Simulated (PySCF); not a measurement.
# CH7ClGeSi: core binding energies at several levels of theory, part 2 of 3

PySCF 2.14.0. Atoms count from 0.

### Step 6. X-ray photoelectron lines: PBE, X2C

What the job is given:

```
{"job": {"kind": "xps", "xc": "PBE"}, "charge": 0, "multiplicity": 1}
Cl    -1.391235    -1.998415    -0.437200
C     -1.673710    -0.353456     0.217427
Si    -0.303504     0.813135    -0.388414
Ge     1.812896    -0.140011     0.141095
H     -2.671471    -0.026941    -0.109847
H     -1.679570    -0.426659     1.314689
H     -0.477401     2.136372     0.292471
H     -0.445177     1.011195    -1.862299
H      2.921043     0.926116     0.036302
H      1.791323    -0.670622     1.587654
H      2.155694    -1.299347    -0.807940
```

Method: delta-SCF UKS PBE, pcX-2 on the ionised atom, pcseg-1 elsewhere, spin-free X2C.

The program printed:

```text
ground state, core basis on atom 0 (Cl), 154 functions
  cycle   1  E = -2887.26060897  |g| = 2.67e-01
  cycle   2  E = -2887.25630353  |g| = 3.01e-01
  cycle   3  E = -2887.27881857  |g| = 6.75e-02
  cycle   4  E = -2887.27977164  |g| = 3.56e-02
  cycle   5  E = -2887.28007276  |g| = 5.33e-03
  cycle   6  E = -2887.28008019  |g| = 1.61e-03
  cycle   7  E = -2887.28007915  |g| = 2.69e-04
  E(ground) = -2887.28407495 Eh
hole in Cl 1s of atom 0
  cycle   1  E = -2782.23722079  |g| = 5.56e+00
  cycle   2  E = -2781.40386350  |g| = 2.63e+00
  cycle   3  E = -2773.89986084  |g| = 2.88e+00
  cycle   4  E = -2783.44442464  |g| = 2.80e-01
  cycle   5  E = -2783.40041313  |g| = 4.20e-01
  cycle   6  E = -2783.49200923  |g| = 5.22e-02
  cycle   7  E = -2783.49373454  |g| = 1.74e-02
  cycle   8  E = -2783.49392529  |g| = 3.58e-03
  cycle   9  E = -2783.49393892  |g| = 1.34e-03
  cycle  10  E = -2783.49393941  |g| = 2.36e-04
  E(ion) = -2783.49799295 Eh   <S^2> = 0.7510   hole on atom = 1.000   binding energy = 2824.163 eV
hole in Cl 2p of atom 0
  cycle   1  E = -2879.25428244  |g| = 1.67e+00
  cycle   2  E = -2878.01002061  |g| = 1.75e+00
  cycle   3  E = -2879.29538251  |g| = 7.87e-01
  cycle   4  E = -2879.69301308  |g| = 2.11e-01
  cycle   5  E = -2879.70896832  |g| = 1.46e-01
  cycle   6  E = -2879.71922274  |g| = 2.91e-02
  cycle   7  E = -2879.71980213  |g| = 6.60e-03
  cycle   8  E = -2879.71983872  |g| = 1.44e-03
  cycle   9  E = -2879.71984076  |g| = 3.44e-04
  E(ion) = -2879.72387628 Eh   <S^2> = 0.7520   hole on atom = 1.001   binding energy = 205.723 eV
  2p3/2 = 204.964 eV   2p1/2 = 206.637 eV
ground state, core basis on atom 1 (C), 143 functions
  cycle   1  E = -2887.09296487  |g| = 7.24e-02
  cycle   2  E = -2887.09278083  |g| = 3.13e-02
  cycle   3  E = -2887.09250102  |g| = 4.50e-02
  cycle   4  E = -2887.09303392  |g| = 1.71e-03
  cycle   5  E = -2887.09303552  |g| = 2.84e-04
  E(ground) = -2887.09724399 Eh
hole in C 1s of atom 1
  cycle   1  E = -2875.82530299  |g| = 1.53e+00
  cycle   2  E = -2872.58816991  |g| = 2.60e+00
  cycle   3  E = -2876.11281981  |g| = 6.21e-01
  cycle   4  E = -2876.35681223  |g| = 2.81e-01
  cycle   5  E = -2876.39075940  |g| = 1.44e-01
  cycle   6  E = -2876.40117870  |g| = 2.89e-02
  cycle   7  E = -2876.40172752  |g| = 4.11e-03
  cycle   8  E = -2876.40174005  |g| = 1.18e-03
  cycle   9  E = -2876.40174067  |g| = 4.29e-04
  E(ion) = -2876.40592198 Eh   <S^2> = 0.7641   hole on atom = 1.000   binding energy = 290.926 eV
ground state, core basis on atom 2 (Si), 154 functions
  cycle   1  E = -2887.15663240  |g| = 2.67e-01
  cycle   2  E = -2887.15655996  |g| = 4.57e-02
  cycle   3  E = -2887.15627300  |g| = 5.03e-02
  cycle   4  E = -2887.15680896  |g| = 1.38e-02
  cycle   5  E = -2887.15685406  |g| = 2.45e-03
  cycle   6  E = -2887.15685920  |g| = 1.93e-04
  E(ground) = -2887.16128296 Eh
hole in Si 1s of atom 2
  cycle   1  E = -2818.32180679  |g| = 4.42e+00
  cycle   2  E = -2817.78408241  |g| = 2.52e+00
  cycle   3  E = -2818.54533680  |g| = 1.08e+00
  cycle   4  E = -2819.28157163  |g| = 4.62e-01
  cycle   5  E = -2819.39390188  |g| = 2.36e-01
  cycle   6  E = -2819.42258711  |g| = 6.03e-02
  cycle   7  E = -2819.42441195  |g| = 1.50e-02
  cycle   8  E = -2819.42456225  |g| = 3.42e-03
  cycle   9  E = -2819.42457416  |g| = 8.23e-04
  cycle  10  E = -2819.42457308  |g| = 1.88e-04
  E(ion) = -2819.42895808 Eh   <S^2> = 0.7515   hole on atom = 1.000   binding energy = 1843.090 eV
hole in Si 2p of atom 2
  cycle   1  E = -2882.90862918  |g| = 1.24e+00
  cycle   2  E = -2882.38800149  |g| = 1.41e+00
  cycle   3  E = -2883.16034553  |g| = 3.45e-01
  cycle   4  E = -2883.23866256  |g| = 1.50e-01
  cycle   5  E = -2883.24789252  |g| = 9.20e-02
  cycle   6  E = -2883.25271226  |g| = 1.12e-02
  cycle   7  E = -2883.25278416  |g| = 3.10e-03
  cycle   8  E = -2883.25279104  |g| = 8.23e-04
  cycle   9  E = -2883.25279066  |g| = 1.60e-04
  E(ion) = -2883.25720912 Eh   <S^2> = 0.7518   hole on atom = 1.002   binding energy = 106.235 eV
  2p3/2 = 106.037 eV   2p1/2 = 106.660 eV
```

Wall time 28 s (1 thread of Arm Neoverse N1, shared host); peak memory 0.48 GiB.

Binding energies by hole, beside the orbital energy of the ground state; the difference holds orbital relaxation and, for a density functional, its self-interaction error:

| hole | stands for | environment | ΔSCF (eV; 2p as the shell's mean) | −ε (eV) | ⟨S²⟩ |
| --- | --- | --- | --- | --- | --- |
| Cl1s on Cl0 | Cl0 | chlorine bonded to C | 2824.16 | 2748.4 | 0.751 |
| Cl2p on Cl0 | Cl0 | chlorine bonded to C | 205.52 | 190.2 | 0.752 |
| C1s on C1 | C1 | sp3 CH2 bonded to Cl and Si | 290.93 | 270.7 | 0.764 |
| Si1s on Si2 | Si2 | silicon bonded to C, Ge, 2 H | 1843.09 | 1783.8 | 0.752 |
| Si2p on Si2 | Si2 | silicon bonded to C, Ge, 2 H | 106.24 | 94.4 | 0.752 |

With the spin-orbit splitting: Cl0 2p3/2 204.96, 2p1/2 206.64 eV; Si2 2p3/2 106.04, 2p1/2 106.66 eV. The table gives each 2p level as the mean over the whole 2p shell (two parts 2p3/2, one part 2p1/2), which differs a little from the single hole in the log.

### Step 7. Core holes by ΔSCF: HF, X2C

Settings changed since step 6:

```diff
@@ -1,2 +1,2 @@
-{"job": {"kind": "xps", "xc": "PBE"}, "charge": 0, "multiplicity": 1}
+{"job": {"kind": "xps", "xc": "HF"}, "charge": 0, "multiplicity": 1}
 Cl    -1.391235    -1.998415    -0.437200
```

With the program's defaults for keys left out, this is: delta-SCF UKS HF, pcX-2 on the ionised atom, pcseg-1 elsewhere, spin-free X2C.

The program printed:

```text
ground state, core basis on atom 0 (Cl), 154 functions
  cycle   1  E = -2884.58511494  |g| = 4.08e-01
  cycle   2  E = -2884.63923548  |g| = 2.26e-01
  cycle   3  E = -2884.65165753  |g| = 4.45e-02
  cycle   4  E = -2884.65278134  |g| = 8.15e-03
  cycle   5  E = -2884.65281980  |g| = 2.53e-03
  cycle   6  E = -2884.65282389  |g| = 8.83e-04
  cycle   7  E = -2884.65282439  |g| = 2.58e-04
  E(ground) = -2884.65282439 Eh
hole in Cl 1s of atom 0
  cycle   1  E = -2779.44658603  |g| = 5.42e+00
  cycle   2  E = -2780.54355847  |g| = 1.15e+00
  cycle   3  E = -2780.66513655  |g| = 1.15e-01
  cycle   4  E = -2780.66827600  |g| = 2.19e-02
  cycle   5  E = -2780.66849993  |g| = 6.00e-03
  cycle   6  E = -2780.66853387  |g| = 2.36e-03
  cycle   7  E = -2780.66854183  |g| = 8.48e-04
  cycle   8  E = -2780.66854323  |g| = 3.59e-04
  E(ion) = -2780.66854323 Eh   <S^2> = 0.7529   hole on atom = 1.000   binding energy = 2829.556 eV
hole in Cl 2p of atom 0
  cycle   1  E = -2876.62871713  |g| = 1.63e+00
  cycle   2  E = -2877.03070243  |g| = 5.64e-01
  cycle   3  E = -2877.08234558  |g| = 3.43e-02
  cycle   4  E = -2877.08324489  |g| = 1.53e-02
  cycle   5  E = -2877.08346809  |g| = 7.77e-03
  cycle   6  E = -2877.08356179  |g| = 3.57e-03
  cycle   7  E = -2877.08358863  |g| = 1.58e-03
  cycle   8  E = -2877.08359519  |g| = 5.76e-04
  cycle   9  E = -2877.08359604  |g| = 1.53e-04
  E(ion) = -2877.08359604 Eh   <S^2> = 0.7640   hole on atom = 1.001   binding energy = 205.969 eV
  2p3/2 = 205.407 eV   2p1/2 = 207.013 eV
ground state, core basis on atom 1 (C), 143 functions
  cycle   1  E = -2884.47154233  |g| = 2.92e-02
  cycle   2  E = -2884.47167091  |g| = 6.34e-03
  cycle   3  E = -2884.47168186  |g| = 2.88e-03
  cycle   4  E = -2884.47168453  |g| = 6.23e-04
  cycle   5  E = -2884.47168479  |g| = 1.92e-04
  E(ground) = -2884.47168479 Eh
hole in C 1s of atom 1
  cycle   1  E = -2873.17556793  |g| = 1.49e+00
  cycle   2  E = -2873.45365399  |g| = 9.11e-01
  cycle   3  E = -2873.74129236  |g| = 1.37e-01
  cycle   4  E = -2873.75015303  |g| = 2.68e-02
  cycle   5  E = -2873.75101043  |g| = 1.66e-02
  cycle   6  E = -2873.75172750  |g| = 9.88e-03
  cycle   7  E = -2873.75213232  |g| = 4.34e-03
  cycle   8  E = -2873.75221018  |g| = 2.17e-03
  cycle   9  E = -2873.75222778  |g| = 1.06e-03
  cycle  10  E = -2873.75223197  |g| = 3.17e-04
  E(ion) = -2873.75223197 Eh   <S^2> = 0.8167   hole on atom = 1.000   binding energy = 291.691 eV
ground state, core basis on atom 2 (Si), 154 functions
  cycle   1  E = -2884.53388148  |g| = 7.26e-02
  cycle   2  E = -2884.53407599  |g| = 8.70e-03
  cycle   3  E = -2884.53409035  |g| = 3.76e-03
  cycle   4  E = -2884.53409435  |g| = 7.71e-04
  cycle   5  E = -2884.53409466  |g| = 1.92e-04
  E(ground) = -2884.53409466 Eh
hole in Si 1s of atom 2
  cycle   1  E = -2815.57873035  |g| = 4.32e+00
  cycle   2  E = -2816.52729532  |g| = 1.03e+00
  cycle   3  E = -2816.64344539  |g| = 9.40e-02
  cycle   4  E = -2816.64656083  |g| = 1.92e-02
  cycle   5  E = -2816.64679047  |g| = 5.28e-03
  cycle   6  E = -2816.64683192  |g| = 2.68e-03
  cycle   7  E = -2816.64684477  |g| = 1.64e-03
  cycle   8  E = -2816.64685266  |g| = 7.57e-04
  cycle   9  E = -2816.64685467  |g| = 2.49e-04
  E(ion) = -2816.64685467 Eh   <S^2> = 0.7553   hole on atom = 1.000   binding energy = 1847.306 eV
hole in Si 2p of atom 2
  cycle   1  E = -2880.28988669  |g| = 1.21e+00
  cycle   2  E = -2880.58382021  |g| = 4.22e-01
  cycle   3  E = -2880.62363319  |g| = 3.26e-02
  cycle   4  E = -2880.62440131  |g| = 1.29e-02
  cycle   5  E = -2880.62458184  |g| = 6.15e-03
  cycle   6  E = -2880.62465631  |g| = 3.35e-03
  cycle   7  E = -2880.62468255  |g| = 1.62e-03
  cycle   8  E = -2880.62469103  |g| = 5.61e-04
  cycle   9  E = -2880.62469190  |g| = 2.07e-04
  E(ion) = -2880.62469190 Eh   <S^2> = 0.7635   hole on atom = 1.002   binding energy = 106.380 eV
  2p3/2 = 106.178 eV   2p1/2 = 106.772 eV
```

It took 41 s on 1 thread of Arm Neoverse N1, shared host; peak memory 0.51 GiB.

The holes in one table. −ε is the ground-state orbital energy:

| hole | stands for | environment | ΔSCF (eV; 2p as the shell's mean) | −ε (eV) | ⟨S²⟩ |
| --- | --- | --- | --- | --- | --- |
| Cl1s on Cl0 | Cl0 | chlorine bonded to C | 2829.56 | 2862.8 | 0.753 |
| Cl2p on Cl0 | Cl0 | chlorine bonded to C | 205.94 | 218.3 | 0.764 |
| C1s on C1 | C1 | sp3 CH2 bonded to Cl and Si | 291.69 | 307.4 | 0.817 |
| Si1s on Si2 | Si2 | silicon bonded to C, Ge, 2 H | 1847.31 | 1876.4 | 0.755 |
| Si2p on Si2 | Si2 | silicon bonded to C, Ge, 2 H | 106.38 | 115.5 | 0.764 |

With the spin-orbit splitting: Cl0 2p3/2 205.41, 2p1/2 207.01 eV; Si2 2p3/2 106.18, 2p1/2 106.77 eV. The table gives each 2p level as the mean over the whole 2p shell (two parts 2p3/2, one part 2p1/2), which differs a little from the single hole in the log.

### Step 8. Core holes by ΔSCF: SCAN, X2C

Settings changed since step 7:

```diff
@@ -1,2 +1,2 @@
-{"job": {"kind": "xps", "xc": "HF"}, "charge": 0, "multiplicity": 1}
+{"job": {"kind": "xps", "basis": "pcX-1"}, "charge": 0, "multiplicity": 1}
 Cl    -1.391235    -1.998415    -0.437200
```

With the program's defaults for keys left out, this is: delta-SCF UKS SCAN, pcX-1 on the ionised atom, pcseg-1 elsewhere, spin-free X2C.

The program printed:

```text
ground state, core basis on atom 0 (Cl), 134 functions
  cycle   1  E = -2887.93417725  |g| = 2.50e-01
  cycle   2  E = -2887.93604012  |g| = 2.34e-01
  cycle   3  E = -2887.94956149  |g| = 5.00e-02
  cycle   4  E = -2887.95009352  |g| = 2.88e-02
  cycle   5  E = -2887.95029347  |g| = 4.25e-03
  cycle   6  E = -2887.95029910  |g| = 1.23e-03
  cycle   7  E = -2887.95029956  |g| = 1.82e-04
  E(ground) = -2888.10446873 Eh
hole in Cl 1s of atom 0
  cycle   1  E = -2782.75177052  |g| = 5.47e+00
  cycle   2  E = -2782.56894281  |g| = 2.29e+00
  cycle   3  E = -2782.86406514  |g| = 1.35e+00
  cycle   4  E = -2783.96860216  |g| = 2.39e-01
  cycle   5  E = -2783.97487795  |g| = 1.85e-01
  cycle   6  E = -2783.99285684  |g| = 2.71e-02
  cycle   7  E = -2783.99316654  |g| = 1.31e-02
  cycle   8  E = -2783.99330861  |g| = 1.77e-03
  cycle   9  E = -2783.99330798  |g| = 4.54e-04
  E(ion) = -2784.15490205 Eh   <S^2> = 0.7525   hole on atom = 1.000   binding energy = 2828.612 eV
hole in Cl 2p of atom 0
  cycle   1  E = -2879.88551198  |g| = 1.70e+00
  cycle   2  E = -2879.43239126  |g| = 1.43e+00
  cycle   3  E = -2880.12281125  |g| = 5.72e-01
  cycle   4  E = -2880.33374194  |g| = 1.51e-01
  cycle   5  E = -2880.34306499  |g| = 8.05e-02
  cycle   6  E = -2880.34638085  |g| = 1.40e-02
  cycle   7  E = -2880.34652888  |g| = 3.56e-03
  cycle   8  E = -2880.34653812  |g| = 7.62e-04
  cycle   9  E = -2880.34653848  |g| = 2.70e-04
  E(ion) = -2880.50817565 Eh   <S^2> = 0.7515   hole on atom = 1.001   binding energy = 206.706 eV
  2p3/2 = 206.092 eV   2p1/2 = 207.735 eV
ground state, core basis on atom 1 (C), 122 functions
  cycle   1  E = -2887.77096271  |g| = 2.83e-02
  cycle   2  E = -2887.77084557  |g| = 3.24e-02
  cycle   3  E = -2887.77109704  |g| = 7.39e-03
  cycle   4  E = -2887.77111228  |g| = 3.23e-03
  cycle   5  E = -2887.77111226  |g| = 3.98e-04
  E(ground) = -2887.93806302 Eh
hole in C 1s of atom 1
  cycle   1  E = -2876.47014150  |g| = 1.51e+00
  cycle   2  E = -2873.70914310  |g| = 2.33e+00
  cycle   3  E = -2876.76345853  |g| = 6.28e-01
  cycle   4  E = -2877.02015796  |g| = 2.37e-01
  cycle   5  E = -2877.04120446  |g| = 1.24e-01
  cycle   6  E = -2877.04896299  |g| = 1.97e-02
  cycle   7  E = -2877.04922382  |g| = 4.91e-03
  cycle   8  E = -2877.04924862  |g| = 1.65e-03
  cycle   9  E = -2877.04925255  |g| = 9.32e-04
  cycle  10  E = -2877.04925210  |g| = 3.46e-04
  E(ion) = -2877.21182790 Eh   <S^2> = 0.7758   hole on atom = 1.000   binding energy = 291.876 eV
ground state, core basis on atom 2 (Si), 134 functions
  cycle   1  E = -2887.86780676  |g| = 1.83e-01
  cycle   2  E = -2887.86737021  |g| = 5.90e-02
  cycle   3  E = -2887.86677861  |g| = 7.17e-02
  cycle   4  E = -2887.86819785  |g| = 6.61e-03
  cycle   5  E = -2887.86820831  |g| = 1.33e-03
  cycle   6  E = -2887.86820985  |g| = 1.28e-04
  E(ground) = -2887.99336206 Eh
hole in Si 1s of atom 2
  cycle   1  E = -2818.93121208  |g| = 4.35e+00
  cycle   2  E = -2818.94807763  |g| = 2.14e+00
  cycle   3  E = -2819.55196498  |g| = 7.90e-01
  cycle   4  E = -2819.94633157  |g| = 2.82e-01
  cycle   5  E = -2819.99548428  |g| = 1.13e-01
  cycle   6  E = -2820.00183431  |g| = 4.06e-02
  cycle   7  E = -2820.00276448  |g| = 6.53e-03
  cycle   8  E = -2820.00278885  |g| = 2.72e-03
  cycle   9  E = -2820.00279138  |g| = 5.73e-04
  cycle  10  E = -2820.00279276  |g| = 1.27e-04
  E(ion) = -2820.13569460 Eh   <S^2> = 0.7523   hole on atom = 1.000   binding energy = 1846.501 eV
hole in Si 2p of atom 2
  cycle   1  E = -2883.58713725  |g| = 1.23e+00
  cycle   2  E = -2883.36273558  |g| = 1.14e+00
  cycle   3  E = -2883.86720472  |g| = 2.65e-01
  cycle   4  E = -2883.91545239  |g| = 9.65e-02
  cycle   5  E = -2883.91975544  |g| = 5.42e-02
  cycle   6  E = -2883.92147843  |g| = 5.83e-03
  cycle   7  E = -2883.92149473  |g| = 2.83e-03
  cycle   8  E = -2883.92150242  |g| = 5.07e-04
  cycle   9  E = -2883.92150293  |g| = 2.19e-04
  E(ion) = -2884.05789160 Eh   <S^2> = 0.7524   hole on atom = 1.002   binding energy = 107.090 eV
  2p3/2 = 106.875 eV   2p1/2 = 107.495 eV
```

Wall time 32 s (1 thread of Arm Neoverse N1, shared host); peak memory 0.4 GiB.

The holes in one table. −ε is the ground-state orbital energy:

| hole | stands for | environment | ΔSCF (eV; 2p as the shell's mean) | −ε (eV) | ⟨S²⟩ |
| --- | --- | --- | --- | --- | --- |
| Cl1s on Cl0 | Cl0 | chlorine bonded to C | 2828.61 | 2763.6 | 0.753 |
| Cl2p on Cl0 | Cl0 | chlorine bonded to C | 206.64 | 193.4 | 0.752 |
| C1s on C1 | C1 | sp3 CH2 bonded to Cl and Si | 291.88 | 275.1 | 0.776 |
| Si1s on Si2 | Si2 | silicon bonded to C, Ge, 2 H | 1846.50 | 1793.7 | 0.752 |
| Si2p on Si2 | Si2 | silicon bonded to C, Ge, 2 H | 107.08 | 96.6 | 0.752 |

With the spin-orbit splitting: Cl0 2p3/2 206.09, 2p1/2 207.74 eV; Si2 2p3/2 106.88, 2p1/2 107.50 eV. The table gives each 2p level as the mean over the whole 2p shell (two parts 2p3/2, one part 2p1/2), which differs a little from the single hole in the log.

### Step 9. Core holes by ΔSCF: SCAN, X2C

Settings changed since step 8:

```diff
@@ -1,2 +1,2 @@
-{"job": {"kind": "xps", "basis": "pcX-1"}, "charge": 0, "multiplicity": 1}
+{"job": {"kind": "xps", "basis": "def2-TZVP"}, "charge": 0, "multiplicity": 1}
 Cl    -1.391235    -1.998415    -0.437200
```

With the program's defaults for keys left out, this is: delta-SCF UKS SCAN, def2-TZVP on the ionised atom, pcseg-1 elsewhere, spin-free X2C.

The program printed:

```text
ground state, core basis on atom 0 (Cl), 131 functions
  cycle   1  E = -2887.78269964  |g| = 2.48e-01
  cycle   2  E = -2887.78316288  |g| = 2.54e-01
  cycle   3  E = -2887.79959761  |g| = 4.64e-02
  cycle   4  E = -2887.80002494  |g| = 2.87e-02
  cycle   5  E = -2887.80022737  |g| = 3.94e-03
  cycle   6  E = -2887.80023387  |g| = 1.50e-03
  cycle   7  E = -2887.80023396  |g| = 2.10e-04
  E(ground) = -2887.95350343 Eh
hole in Cl 1s of atom 0
  cycle   1  E = -2782.59060413  |g| = 3.72e+00
  cycle   2  E = -2781.89531746  |g| = 1.97e+00
  cycle   3  E = -2780.48940406  |g| = 2.21e+00
  cycle   4  E = -2783.59046762  |g| = 3.92e-01
  cycle   5  E = -2783.66260290  |g| = 2.10e-01
  cycle   6  E = -2783.68373716  |g| = 7.71e-02
  cycle   7  E = -2783.68716118  |g| = 1.07e-02
  cycle   8  E = -2783.68724750  |g| = 2.86e-03
  cycle   9  E = -2783.68724961  |g| = 8.83e-04
  cycle  10  E = -2783.68725212  |g| = 2.38e-04
  E(ion) = -2783.85115799 Eh   <S^2> = 0.7523   hole on atom = 1.000   binding energy = 2832.769 eV
hole in Cl 2p of atom 0
  cycle   1  E = -2879.72511453  |g| = 1.62e+00
  cycle   2  E = -2878.62917798  |g| = 1.51e+00
  cycle   3  E = -2879.79728253  |g| = 7.32e-01
  cycle   4  E = -2880.15483841  |g| = 1.91e-01
  cycle   5  E = -2880.17020074  |g| = 1.31e-01
  cycle   6  E = -2880.17897412  |g| = 2.58e-02
  cycle   7  E = -2880.17940641  |g| = 7.10e-03
  cycle   8  E = -2880.17944434  |g| = 1.66e-03
  cycle   9  E = -2880.17944694  |g| = 7.25e-04
  cycle  10  E = -2880.17944247  |g| = 2.75e-04
  E(ion) = -2880.34074690 Eh   <S^2> = 0.7513   hole on atom = 1.001   binding energy = 207.154 eV
  2p3/2 = 206.554 eV   2p1/2 = 208.176 eV
ground state, core basis on atom 1 (C), 129 functions
  cycle   1  E = -2887.79292007  |g| = 2.10e-02
  cycle   2  E = -2887.79290582  |g| = 2.11e-02
  cycle   3  E = -2887.79304414  |g| = 2.92e-03
  cycle   4  E = -2887.79304477  |g| = 1.96e-03
  cycle   5  E = -2887.79304822  |g| = 3.93e-04
  E(ground) = -2887.96013466 Eh
hole in C 1s of atom 1
  cycle   1  E = -2876.49033654  |g| = 1.47e+00
  cycle   2  E = -2873.72630810  |g| = 2.19e+00
  cycle   3  E = -2876.72783289  |g| = 6.75e-01
  cycle   4  E = -2877.02785406  |g| = 2.34e-01
  cycle   5  E = -2877.04664469  |g| = 1.28e-01
  cycle   6  E = -2877.05537233  |g| = 2.44e-02
  cycle   7  E = -2877.05576738  |g| = 4.43e-03
  cycle   8  E = -2877.05578787  |g| = 1.90e-03
  cycle   9  E = -2877.05578990  |g| = 1.11e-03
  cycle  10  E = -2877.05579432  |g| = 4.25e-04
  E(ion) = -2877.21845010 Eh   <S^2> = 0.7749   hole on atom = 1.000   binding energy = 292.296 eV
ground state, core basis on atom 2 (Si), 131 functions
  cycle   1  E = -2887.81574781  |g| = 3.99e-02
  cycle   2  E = -2887.81566129  |g| = 3.37e-02
  cycle   3  E = -2887.81586320  |g| = 1.32e-02
  cycle   4  E = -2887.81591153  |g| = 1.35e-03
  cycle   5  E = -2887.81591073  |g| = 3.85e-04
  E(ground) = -2887.94209027 Eh
hole in Si 1s of atom 2
  cycle   1  E = -2818.85984487  |g| = 2.95e+00
  cycle   2  E = -2818.74284396  |g| = 1.78e+00
  cycle   3  E = -2819.42247913  |g| = 6.93e-01
  cycle   4  E = -2819.78690947  |g| = 1.88e-01
  cycle   5  E = -2819.80424225  |g| = 1.11e-01
  cycle   6  E = -2819.81140417  |g| = 1.48e-02
  cycle   7  E = -2819.81151960  |g| = 5.07e-03
  cycle   8  E = -2819.81153924  |g| = 1.28e-03
  cycle   9  E = -2819.81153977  |g| = 4.63e-04
  E(ion) = -2819.94500903 Eh   <S^2> = 0.7522   hole on atom = 1.000   binding energy = 1850.295 eV
hole in Si 2p of atom 2
  cycle   1  E = -2883.53399253  |g| = 1.19e+00
  cycle   2  E = -2883.25252728  |g| = 1.11e+00
  cycle   3  E = -2883.79243633  |g| = 3.03e-01
  cycle   4  E = -2883.85964550  |g| = 9.34e-02
  cycle   5  E = -2883.86310277  |g| = 5.97e-02
  cycle   6  E = -2883.86521108  |g| = 6.66e-03
  cycle   7  E = -2883.86523596  |g| = 2.31e-03
  cycle   8  E = -2883.86523997  |g| = 6.10e-04
  cycle   9  E = -2883.86523996  |g| = 1.60e-04
  E(ion) = -2884.00327861 Eh   <S^2> = 0.7523   hole on atom = 1.003   binding energy = 107.181 eV
  2p3/2 = 106.982 eV   2p1/2 = 107.593 eV
```

It took 35 s on 1 thread of Arm Neoverse N1, shared host; peak memory 0.41 GiB.

The holes in one table. −ε is the ground-state orbital energy:

| hole | stands for | environment | ΔSCF (eV; 2p as the shell's mean) | −ε (eV) | ⟨S²⟩ |
| --- | --- | --- | --- | --- | --- |
| Cl1s on Cl0 | Cl0 | chlorine bonded to C | 2832.77 | 2764.4 | 0.752 |
| Cl2p on Cl0 | Cl0 | chlorine bonded to C | 207.09 | 193.6 | 0.751 |
| C1s on C1 | C1 | sp3 CH2 bonded to Cl and Si | 292.30 | 275.2 | 0.775 |
| Si1s on Si2 | Si2 | silicon bonded to C, Ge, 2 H | 1850.29 | 1794.6 | 0.752 |
| Si2p on Si2 | Si2 | silicon bonded to C, Ge, 2 H | 107.19 | 96.6 | 0.752 |

With the spin-orbit splitting: Cl0 2p3/2 206.55, 2p1/2 208.18 eV; Si2 2p3/2 106.98, 2p1/2 107.59 eV. The table gives each 2p level as the mean over the whole 2p shell (two parts 2p3/2, one part 2p1/2), which differs a little from the single hole in the log.

(Part 2 of 3 ends here.)
